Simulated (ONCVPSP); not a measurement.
# Fluorine: generating and testing an ONCV potential

Do these settings give a usable potential? It is generated, then checked for transferability, scattering, ghosts and hardness.

Method: ONCVPSP 4.0.1.1 (patched build), PBEsol, scalar-relativistic.

## 1. Settings

Typed settings, in words:

```
element                 : fluorine (F, Z = 9)
type                    : optimised norm-conserving Vanderbilt (ONCV)
frozen core             : [He]
valence charge          : 7
reference configuration : 2s2 2p5
partial waves           : 2s: rc 0.75 bohr, ncon 4, nbas 9, qcut 9.6 1/bohr, 2 projectors, debl 2.8 Ha; 2p: rc 1.20 bohr, ncon 3, nbas 7, qcut 12.4 1/bohr, 2 projectors, debl 0.8 Ha; d scattering state at 0.27 Ha: rc 1.10 bohr, ncon 4, nbas 7, qcut 8.2 1/bohr, 1 projector
local potential         : polynomial inside 0.55 bohr (lpopt 5, dvloc0 1 Ha)
core correction         : not asked for
```

The outer shells as boxes (Hund's rule for the drawing; the calculation is spin-unpolarised):

```
[He] core
2s [↑↓]
2p [↑↓][↑↓][↑ ]
```

The nodes and maxima of the atom's own shells, from an earlier all-electron run, set the scale for the radii.

All-electron outer shells of the reference configuration (PBEsol, scalar-relativistic, ld1.x):

```
shell  level (eV)  outermost node (bohr)  outermost maximum (bohr)
   1s     -661.16                      –                      0.11
   2s      -29.72                   0.24                      0.76
   2p      -11.05                      –                      0.71
```

## 2. The generation run

File F.dat:

```
# ATOM AND REFERENCE CONFIGURATION
# atsym  z   nc   nv     iexc    psfile
  F 9.00    1    2  -116133      upf
#
#   n    l    f
    1    0    2.00
    2    0    2.00
    2    1    5.00
#
# PSEUDOPOTENTIAL AND OPTIMIZATION
# lmax
    2
#
#   l,   rc,      ep,       ncon, nbas, qcut
    0    0.75    0.00    4    9    9.60
    1    1.20    0.00    3    7   12.40
    2    1.10    0.27    4    7    8.20
#
# LOCAL POTENTIAL
# lloc, lpopt,  rc(5),   dvloc0
    4    5    0.55    1.00
#
# VANDERBILT-KLEINMAN-BYLANDER PROJECTORs
# l, nproj, debl
    0    2    2.80
    1    2    0.80
    2    1    0.70
#
# MODEL CORE CHARGE
# icmod, fcfact, rcfact
    0    0.00    0.00
#
# LOG DERIVATIVE ANALYSIS
# epsh1, epsh2, depsh
   -3.00    5.00    0.02
#
# OUTPUT GRID
# rlmax, drl
    6.00    0.01
#
# TEST CONFIGURATIONS
# ncnf
    4
# nvcnf
#   n    l    f
    2
    2    0    2.00
    2    1    4.00
#
    2
    2    0    2.00
    2    1    3.00
#
    2
    2    0    2.00
    2    1    2.00
#
    2
    2    0    2.00
    2    1    1.00
#
```

Command:

```console
$ oncvpsp.x < F.dat > F.out
```

Output in F.out (without the consistency checks and plot data):

```text
ONCVPSP  (Optimized Norm-Conservinng Vanderbilt PSeudopotential)
scalar-relativistic version 4.0.1.1, modified

#   n    l    f        energy (Ha)
    1    0    2.00    -2.4297297E+01
    2    0    2.00    -1.0922101E+00
    2    1    5.00    -4.0614829E-01

Reference configufation results
  iterations    20
  all-electron total energy (Ha)   -9.94479506D+01

Begin loop to  construct optimized pseudo wave functions
and semi-local pseudopoentials for all angular momenta

   Wellstate for l =  0  n =  3
     eigenvalue =   1.7078
     asymptotic potential =   2.2078
     half-point radius =  1.8740

Calculating optimized projector #   1

 for l=   0

    Fraction of norm inside rc  0.323249
    Optimizing pswf for qcut=   9.57 a_B^-1,  ecut=  45.83 Ha
    Residual kinetic energy error=  1.43D-03 Ha

    Energy error per electron        Cutoff
         Ha          eV             Ha
         0.01000     0.27211       33.14
         0.00100     0.02721       49.57
         0.00010     0.00272      351.25
         0.00001     0.00027      430.96

Calculating optimized projector #   2

 for l=   0

    Fraction of norm inside rc  0.093584
    Optimizing pswf for qcut=   9.57 a_B^-1,  ecut=  45.83 Ha
    Residual kinetic energy error=  8.23D-04 Ha

    Energy error per electron        Cutoff
         Ha          eV             Ha
         0.01000     0.27211       29.49
         0.00100     0.02721       44.60
         0.00010     0.00272      141.00
         0.00001     0.00027      511.86

   Wellstate for l =  1  n =  3
     eigenvalue =   0.3939
     asymptotic potential =   0.8939
     half-point radius =  4.7623

Calculating optimized projector #   1

 for l=   1

    Fraction of norm inside rc  0.654251
    Optimizing pswf for qcut=  12.39 a_B^-1,  ecut=  76.73 Ha
    Residual kinetic energy error=  9.55D-08 Ha

    Energy error per electron        Cutoff
         Ha          eV             Ha
         0.01000     0.27211       37.01
         0.00100     0.02721       48.13
         0.00010     0.00272       57.15
         0.00001     0.00027       64.53

Calculating optimized projector #   2

 for l=   1

    Fraction of norm inside rc  0.081797
    Optimizing pswf for qcut=  12.39 a_B^-1,  ecut=  76.73 Ha
    Residual kinetic energy error=  2.79D-08 Ha

    Energy error per electron        Cutoff
         Ha          eV             Ha
         0.01000     0.27211       29.12
         0.00100     0.02721       42.13
         0.00010     0.00272       52.79
         0.00001     0.00027       61.27

   Wellstate for l =  2  n =  3
     eigenvalue =   0.2700
     asymptotic potential =   0.7700
     half-point radius =  8.8437

Calculating optimized projector #   1

 for l=   2

    Fraction of norm inside rc  0.000680
    Optimizing pswf for qcut=   8.20 a_B^-1,  ecut=  33.61 Ha
    Residual kinetic energy error=  7.19D-07 Ha

    Energy error per electron        Cutoff
         Ha          eV             Ha
         0.01000     0.27211        0.82
         0.00100     0.02721        2.76
         0.00010     0.00272        9.72
         0.00001     0.00027       20.84

Construct Vanderbilt / Kleinmman-Bylander projectors

B matrix Hermiticity error, ll=   0
   1   2    2.3080E-04

  Orthonormal projector coefficients  2.0017E+01  4.9513E+00

B matrix Hermiticity error, ll=   1
   1   2    3.5737E-05

  Orthonormal projector coefficients -3.0669E+00 -1.6576E+00

Pseudoatom total energy  -23.921519

Diagnostic tests using Vanderbilt-Kleinman-Bylander pseudopotentials
  1 or more projectors used as specified by nproj input data

   l    rcore       rmatch      e in        delta e   norm test  slope test

   0   0.7525286   0.7753770  -1.0922101  -0.0000301   1.0000645   1.0006367
   0   0.7525286   0.7753770   1.7077899   0.0000303   1.0002650   1.0002650

   1   1.2071562   1.2438081  -0.4061483  -0.0000091   1.0000487   1.0000573
   1   1.2071562   1.2438081   0.3938517  -0.0000036   1.0001130   1.0001130

   2   1.1035545   1.1370608   0.2700000   0.0000278   1.0000016   1.0000016

 Testing for bound ghosts
   n   l    E NL Schr. Eq   E Basis Diag.   E Cutoff

   1   0       -1.092240       -1.017262    612.62

   2   1       -0.406157       -0.397370    152.21

 Testing for highly-localized positive-energy ghosts
       l    <radius>/rc     E Basis Diag.   E Cutoff

Test configuration 0

   n   l     f        eae           eps        diff
   1   0  2.0000  -24.29729709
   2   0  2.0000   -1.09221012   -1.09224023   -3.01D-05
   2   1  5.0000   -0.40614829   -0.40615742   -9.12D-06

    Total energies and differences
      AE_ref= -9.94479506D+01  AE_tst= -9.94479506D+01  dif=  0.00D+00
      PS_ref= -2.39215185D+01  PS_tst= -2.39215185D+01  dif= -2.13D-14
      PSP excitation error=  2.13D-14

Test configuration 1

   n   l     f        eae           eps        diff
   1   0  2.0000  -25.05871057
   2   0  2.0000   -1.73391728   -1.73423339   -3.16D-04
   2   1  4.0000   -1.03707069   -1.03577560    1.30D-03

    Total energies and differences
      AE_ref= -9.94479506D+01  AE_tst= -9.87380723D+01  dif=  7.10D-01
      PS_ref= -2.39215185D+01  PS_tst= -2.32120490D+01  dif=  7.09D-01
      PSP excitation error=  4.09D-04

Test configuration 2

   n   l     f        eae           eps        diff
   1   0  2.0000  -26.01773783
   2   0  2.0000   -2.48991970   -2.48914738    7.72D-04
   2   1  3.0000   -1.79621314   -1.79002792    6.19D-03

    Total energies and differences
      AE_ref= -9.94479506D+01  AE_tst= -9.73313756D+01  dif=  2.12D+00
      PS_ref= -2.39215185D+01  PS_tst= -2.18086104D+01  dif=  2.11D+00
      PSP excitation error=  3.67D-03

Test configuration 3

   n   l     f        eae           eps        diff
   1   0  2.0000  -27.15917811
   2   0  2.0000   -3.34176194   -3.33656863    5.19D-03
   2   1  2.0000   -2.66750771   -2.64950970    1.80D-02

    Total energies and differences
      AE_ref= -9.94479506D+01  AE_tst= -9.51084546D+01  dif=  4.34D+00
      PS_ref= -2.39215185D+01  PS_tst= -1.95969485D+01  dif=  4.32D+00
      PSP excitation error=  1.49D-02

Test configuration 4

   n   l     f        eae           eps        diff
   1   0  2.0000  -28.47342717
   2   0  2.0000   -4.27706586   -4.26125066    1.58D-02
   2   1  1.0000   -3.63943987   -3.59794276    4.15D-02

    Total energies and differences
      AE_ref= -9.94479506D+01  AE_tst= -9.19629854D+01  dif=  7.48D+00
      PS_ref= -2.39215185D+01  PS_tst= -1.64798889D+01  dif=  7.44D+00
      PSP excitation error=  4.33D-02
```

It took 3.2 s on 1 thread of Neoverse-V1, shared host.

Partial waves on a coarse radial grid (AE all-electron, PS pseudo):

```tsv
r (bohr)	2p AE	2p PS
0.060	0.0591	0.0253
0.120	0.1839	0.0977
0.180	0.3265	0.2077
0.240	0.4633	0.3417
0.300	0.5834	0.4841
0.360	0.6832	0.6203
0.420	0.7621	0.7383
0.480	0.8214	0.8307
0.540	0.8628	0.8946
0.600	0.8890	0.9316
0.660	0.9022	0.9454
0.720	0.9049	0.9420
0.780	0.8990	0.9270
0.840	0.8866	0.9050
0.900	0.8690	0.8796
0.960	0.8475	0.8526
1.020	0.8232	0.8251
1.080	0.7968	0.7973
1.140	0.7692	0.7692
1.200	0.7407	0.7407
1.260	0.7118	0.7118
1.320	0.6829	0.6829
1.380	0.6542	0.6542
1.440	0.6260	0.6259
1.500	0.5983	0.5982
1.560	0.5712	0.5712
```

## 3. Transferability, from the output's test configurations

Energies count from the reference configuration 2s2 2p5; the error is all-electron less pseudo.

```csv
valence configuration,charge,ΔE all-electron (eV),error AE − PS (meV)
2s2 2p4,+1,19.317,+11
2s2 2p3,+2,57.595,+100
2s2 2p2,+3,118.083,+405
2s2 2p1,+4,203.675,+1178
```

## 4. Scattering by logarithmic derivatives

Taken from the files of the generation run. The phase is arctan(r·R′/R) of the radial function R, unwrapped, with energies in Ha. A pole is an energy at which the radial function vanishes at the test radius. The pseudo phase is shifted by a multiple of π to meet the all-electron one at the reference energy. Levels narrower than the energy grid can be missing from the poles. The last column is the largest difference on the grid between −0.5 and +0.5 Ha.

```tsv
channel	radius (bohr)	reference (Ha)	poles AE	poles PS	window around the reference with phases within 0.05 rad (Ha)	largest difference near zero (rad)
s	0.76	-1.09	none	none	the whole range	0.000
p	1.22	-0.41	0.92	0.92	the whole range	0.000
d	1.12	0.27	none	none	the whole range	0.000
```

Phases (rad) along the scan:

```tsv
E (Ha)	d AE	d PS	p AE	p PS
-2.98	1.166	1.166	0.976	0.976
-2.54	1.140	1.140	0.864	0.864
-2.10	1.110	1.110	0.683	0.683
-1.66	1.074	1.074	0.369	0.369
-1.22	1.030	1.030	-0.151	-0.151
-0.78	0.977	0.977	-0.725	-0.725
-0.34	0.909	0.910	-1.110	-1.110
0.10	0.823	0.823	-1.335	-1.335
0.54	0.711	0.711	-1.478	-1.478
0.98	0.560	0.560	-1.583	-1.583
1.42	0.361	0.362	-1.670	-1.670
1.86	0.108	0.109	-1.752	-1.752
2.30	-0.181	-0.180	-1.838	-1.838
2.74	-0.466	-0.464	-1.940	-1.940
3.18	-0.709	-0.706	-2.075	-2.075
3.62	-0.897	-0.894	-2.273	-2.273
4.06	-1.040	-1.036	-2.587	-2.586
4.50	-1.148	-1.144	-3.050	-3.050
4.94	-1.231	-1.228	-3.547	-3.546
```

## 5. Plane-wave cutoff and ghosts

From the same output: the cutoffs (Ha) at which the residual kinetic energy of the hardest occupied pseudo-wave falls to 1 and 0.1 mHa per electron are 50 Ha and 351 Ha.

The program's own ghost test: no bound ghost flagged; no localised positive-energy state flagged.

Cutoff (Ha) at which the first wave of each channel reaches a given error (Ha per electron):

```tsv
error	s	p	d
1.0e-02	33.1	37.0	0.8
3.2e-03	40.4	43.0	1.2
1.0e-03	49.6	48.1	2.8
3.2e-04	144.7	53.0	5.4
1.0e-04	351.2	57.2	9.7
3.2e-05	400.9	61.0	15.1
1.0e-05	431.0	64.5	20.8
```

## 6. Summary of results

| quantity | value |
| --- | --- |
| cutoffs for 1 and 0.1 mHa per electron, occupied waves | 50 Ha and 351 Ha |
| bound ghosts | none found |
| GHOST(+) flags | none at low energy |
| largest test error (AE − PS) | +1178 meV, for 2s2 2p1 |
| largest phase difference near zero energy, channels read | 0.000 rad |

In words: The worst unpolarised test, 2s2 2p1, is off by 1178 meV on 203.7 eV; by total energies transferability rates as poor. That test lies far up in energy; among those under 40 eV, nearer to bonding, the largest error is 11 meV. The potential is hard: the looser tolerance needs 50 Ha. The tighter tolerance needs 351 Ha, and converged work needs a cutoff nearer that. No bound ghost shows below the valence levels. Near zero energy the phases of the channels with partial waves agree within 0.001 rad.
